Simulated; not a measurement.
# BrClH2NSi radical: an energy map over angle H5–N1–Si2 and dihedral H5–N1–Si2–Cl3, part 2 of 2

How does the energy of BrClH₂NSi, SMILES N[Si](Cl)Br, spin multiplicity 2 change over two coordinates at once? A grid of runs gives the map.

UHF/def2-SVP. Earlier steps stand in the parts before.

## 5. Grid point (92.8°, −132°)

The input, input.yaml:

```yaml
crystal:
  periodic: [false, false, false]
  atoms:
    - { symbol: "N", position_ang: [-0.244955, 0.767662, 0.478469] }
    - { symbol: Si, position_ang: [0.623606, -0.244236, -0.572145] }
    - { symbol: Cl, position_ang: [1.38854, 0.980544, -2.061247] }
    - { symbol: Br, position_ang: [2.272462, -1.29463, 0.54294] }
    - { symbol: H, position_ang: [0.187447, 0.376029, 1.292178] }
    - { symbol: H, position_ang: [-0.852392, 1.498156, 0.163471] }
magnetization:
  spin_polarized: true
  initial_magnetization: 1
basis:
  gaussian: { orbitals: def2-SVP }
hamiltonian:
  xc: hf
output:
  forces: true
```

Run with:

```sh
$ dft run input.yaml --threads 1 --pin off --max-ram 2560MiB --backend cpu --events-out ev --progress --plain --runs-dir out
```

Log:

```text
Warning: RAYON_NUM_THREADS=1 ignored (pool sized by the plan → 1); use --threads N
Engine: dft, aarch64-unknown-linux-gnu
Functional definition: HF
  exchange = exact_x
  correlation = 0
876 factors; integrals over basis functions are off by at most 9.1e-4 eV
mean field evaluation 1: about -91861.1659 eV, gradient 2.2e1 eV
mean field evaluation 2: about -91861.1801 eV, gradient 2.2e1 eV
mean field evaluation 4: about -91863.7129 eV, gradient 2.2e0 eV
mean field evaluation 8: about -91863.7872 eV, gradient 3.0e-1 eV
mean field -91863.78939629 eV, -3375.9319928008 hartree, gradient 1.3e-5 eV, S^2 0.756235; 0 other end points of the search recorded, 0 dependent functions left out
the calculation of the forces begins
reference -91863.78939629 eV, -3375.9319928008 hartree; 38, 37 occupied and 54, 55 virtual orbitals, 876 factors
Total energy: -91863.78939629 eV, -3375.9319928008 hartree
Atom 0 at    -0.244955     0.767662     0.478469 Å, force     1.719198    -2.475341    -1.607090 eV/Å
Atom 1 at     0.623606    -0.244236    -0.572145 Å, force    -0.330157     0.210637    -1.474484 eV/Å
Atom 2 at     1.388540     0.980544    -2.061247 Å, force     0.225741    -0.051985    -0.342224 eV/Å
Atom 3 at     2.272462    -1.294630     0.542940 Å, force    -0.090848     0.170623     0.128744 eV/Å
Atom 4 at     0.187447     0.376029     1.292178 Å, force    -1.598355     1.948248     1.885670 eV/Å
Atom 5 at    -0.852392     1.498156     0.163471 Å, force     0.074420     0.197817     1.409385 eV/Å
Dipole moment:    -0.434641     0.101939     0.235036 e Å
```

It took 2.7 s on 1 thread of Arm Neoverse V2, shared host; peak memory 0.23 GiB.

That is 83 kJ/mol from the zero.

## 6. Grid point (107.8°, 60°)

The input, input.yaml:

```yaml
crystal:
  periodic: [false, false, false]
  atoms:
    - { symbol: "N", position_ang: [-0.244955, 0.767662, 0.478469] }
    - { symbol: Si, position_ang: [0.623606, -0.244236, -0.572145] }
    - { symbol: Cl, position_ang: [0.123146, -2.189459, -0.054183] }
    - { symbol: Br, position_ang: [0.073107, 0.194776, -2.709828] }
    - { symbol: H, position_ang: [0.034502, 0.548974, 1.414712] }
    - { symbol: H, position_ang: [-0.852392, 1.498156, 0.163471] }
magnetization:
  spin_polarized: true
  initial_magnetization: 1
basis:
  gaussian: { orbitals: def2-SVP }
hamiltonian:
  xc: hf
output:
  forces: true
```

Run with:

```sh
$ dft run input.yaml --threads 1 --pin off --max-ram 2560MiB --backend cpu --events-out ev --progress --plain --runs-dir out
```

Log:

```text
Warning: RAYON_NUM_THREADS=1 ignored (pool sized by the plan → 1); use --threads N
[... 4 set-up lines as earlier in the session ...]
875 factors; integrals over basis functions are off by at most 1.0e-3 eV
mean field evaluation 1: about -91861.8138 eV, gradient 2.2e1 eV
mean field evaluation 2: about -91861.8273 eV, gradient 2.2e1 eV
mean field evaluation 4: about -91864.3272 eV, gradient 2.2e0 eV
mean field evaluation 8: about -91864.3983 eV, gradient 2.9e-1 eV
mean field -91864.40033302 eV, -3375.9544443116 hartree, gradient 1.4e-5 eV, S^2 0.755571; 0 other end points of the search recorded, 0 dependent functions left out
the calculation of the forces begins
reference -91864.40033302 eV, -3375.9544443116 hartree; 38, 37 occupied and 54, 55 virtual orbitals, 875 factors
Total energy: -91864.40033302 eV, -3375.9544443116 hartree
Atom 0 at    -0.244955     0.767662     0.478469 Å, force     0.958194    -0.885514    -1.112756 eV/Å
Atom 1 at     0.623606    -0.244236    -0.572145 Å, force    -0.153014    -0.007346    -0.426842 eV/Å
Atom 2 at     0.123146    -2.189459    -0.054183 Å, force     0.112212    -0.308168    -0.089674 eV/Å
Atom 3 at     0.073107     0.194776    -2.709828 Å, force    -0.017839    -0.005902     0.222522 eV/Å
Atom 4 at     0.034502     0.548974     1.414712 Å, force    -0.938397     1.039185     0.512515 eV/Å
Atom 5 at    -0.852392     1.498156     0.163471 Å, force     0.038844     0.167744     0.894235 eV/Å
Dipole moment:     0.041098     0.421323     0.399683 e Å
```

Run time: 2.7 s. Hardware: 1 thread of Arm Neoverse V2, shared host; peak memory 0.22 GiB.

That is 24 kJ/mol from the zero.

## 7. Energy over the grid

225 points were computed. Energies in kJ/mol, from the relaxed molecule at the same level:

```tsv
dihedral H5–N1–Si2–Cl3 (°) ↓, angle H5–N1–Si2 (°) →	87.8	92.8	97.8	102.8	107.8	112.8	117.8	122.8	127.8	132.8	137.8	142.8	147.8	152.8	157.8
156	113	84	60	40	25	14	7	5	7	13	23	38	56	79	106
132	118	89	65	45	30	19	12	10	12	18	28	42	60	83	110
108	119	90	66	47	32	21	14	12	14	20	30	44	63	85	112
84	115	87	63	44	29	18	12	10	12	18	28	43	61	84	111
60	110	81	58	39	24	13	7	5	7	14	24	39	58	81	108
36	105	77	53	34	20	9	3	1	3	10	20	35	54	77	104
12	104	76	52	33	19	8	2	0	2	8	19	33	52	75	102
−12	108	80	56	37	22	11	5	3	5	11	21	35	54	77	104
−36	115	86	62	43	28	17	10	8	10	15	26	40	58	81	108
−60	120	91	67	47	32	21	14	12	13	19	29	43	61	84	111
−84	120	91	67	47	32	21	14	11	13	18	28	42	61	83	110
−108	116	87	63	44	28	17	10	8	9	15	25	39	57	80	106
−132	112	83	59	39	24	13	6	3	5	11	21	35	54	76	103
−156	109	79	55	35	20	9	3	0	2	8	19	33	52	75	102
−180	109	80	55	36	20	10	3	1	3	9	19	34	53	76	103
```

The largest force on an atom (eV/Å) at each point:

| dihedral H5–N1–Si2–Cl3 (°) ↓, angle H5–N1–Si2 (°) → | 87.8 | 92.8 | 97.8 | 102.8 | 107.8 | 112.8 | 117.8 | 122.8 | 127.8 | 132.8 | 137.8 | 142.8 | 147.8 | 152.8 | 157.8 |
| --- | --- | --- | --- | --- | --- | --- | --- | --- | --- | --- | --- | --- | --- | --- | --- |
| 156 | 4.00 | 3.55 | 3.03 | 2.47 | 1.88 | 1.28 | 0.70 | 0.28 | 0.56 | 1.04 | 1.49 | 1.98 | 2.48 | 2.98 | 3.48 |
| 132 | 3.88 | 3.44 | 2.94 | 2.40 | 1.83 | 1.26 | 0.71 | 0.35 | 0.57 | 1.02 | 1.45 | 1.95 | 2.45 | 2.95 | 3.44 |
| 108 | 3.82 | 3.38 | 2.88 | 2.33 | 1.77 | 1.21 | 0.69 | 0.44 | 0.70 | 1.14 | 1.55 | 1.95 | 2.45 | 2.94 | 3.43 |
| 84 | 3.86 | 3.40 | 2.87 | 2.31 | 1.74 | 1.17 | 0.67 | 0.52 | 0.86 | 1.31 | 1.74 | 2.11 | 2.47 | 2.96 | 3.45 |
| 60 | 3.90 | 3.42 | 2.89 | 2.31 | 1.71 | 1.12 | 0.60 | 0.45 | 0.85 | 1.34 | 1.79 | 2.18 | 2.49 | 2.98 | 3.48 |
| 36 | 3.87 | 3.40 | 2.88 | 2.31 | 1.72 | 1.12 | 0.54 | 0.23 | 0.68 | 1.19 | 1.64 | 2.04 | 2.49 | 2.99 | 3.49 |
| 12 | 3.78 | 3.34 | 2.85 | 2.31 | 1.74 | 1.16 | 0.58 | 0.05 | 0.53 | 1.04 | 1.49 | 1.98 | 2.48 | 2.98 | 3.49 |
| −12 | 3.73 | 3.31 | 2.82 | 2.29 | 1.73 | 1.17 | 0.61 | 0.23 | 0.58 | 1.06 | 1.50 | 1.97 | 2.47 | 2.98 | 3.49 |
| −36 | 3.74 | 3.30 | 2.80 | 2.26 | 1.69 | 1.11 | 0.55 | 0.29 | 0.67 | 1.16 | 1.61 | 2.01 | 2.46 | 2.97 | 3.48 |
| −60 | 3.77 | 3.32 | 2.81 | 2.26 | 1.68 | 1.10 | 0.56 | 0.40 | 0.72 | 1.21 | 1.66 | 2.05 | 2.45 | 2.96 | 3.47 |
| −84 | 3.78 | 3.35 | 2.86 | 2.33 | 1.78 | 1.23 | 0.73 | 0.49 | 0.75 | 1.17 | 1.59 | 1.96 | 2.44 | 2.95 | 3.46 |
| −108 | 3.78 | 3.37 | 2.89 | 2.38 | 1.85 | 1.32 | 0.84 | 0.55 | 0.70 | 1.08 | 1.47 | 1.94 | 2.44 | 2.96 | 3.47 |
| −132 | 3.84 | 3.42 | 2.93 | 2.40 | 1.85 | 1.30 | 0.77 | 0.42 | 0.60 | 1.02 | 1.45 | 1.95 | 2.46 | 2.97 | 3.48 |
| −156 | 3.97 | 3.51 | 2.99 | 2.43 | 1.84 | 1.24 | 0.65 | 0.16 | 0.54 | 1.05 | 1.51 | 1.98 | 2.49 | 2.99 | 3.50 |
| −180 | 4.05 | 3.58 | 3.04 | 2.47 | 1.86 | 1.25 | 0.64 | 0.14 | 0.55 | 1.08 | 1.55 | 1.99 | 2.50 | 3.00 | 3.50 |

Energy (kJ/mol) at eleven even steps along the easiest path on the interpolated surface, from (122.8°, 12°): 0, 1, 3, 6, 10, 12, 11, 8, 5, 1, 0.

## 8. Outcome

What follows sums up all 2 parts.

| quantity | value |
| --- | --- |
| lowest point | (122.8°, 12°), 0.09 kJ/mol |
| highest computed point | (87.8°, −60°), 120 kJ/mol above the lowest |
| largest force on an atom (eV/Å) | 0.05 at (122.8°, 12°) to 4.05 at (87.8°, −180°); 0.05 at the lowest point |
| time for the whole task | 13 min on 1 thread, shared host |

In words: The lowest computed point is at (122.8°, 12°), 0.09 kJ/mol from the relaxed molecule at the same level; the map holds 2 wells of about this depth. No other kind of well shows on this grid. The highest computed point, (87.8°, −60°), lies 120 kJ/mol above the lowest. On the interpolated surface the easiest way out of the lowest well to the well at (122.8°, −156°) passes a barrier of about 12 kJ/mol. Round the minimum the two coordinates are nearly uncoupled.
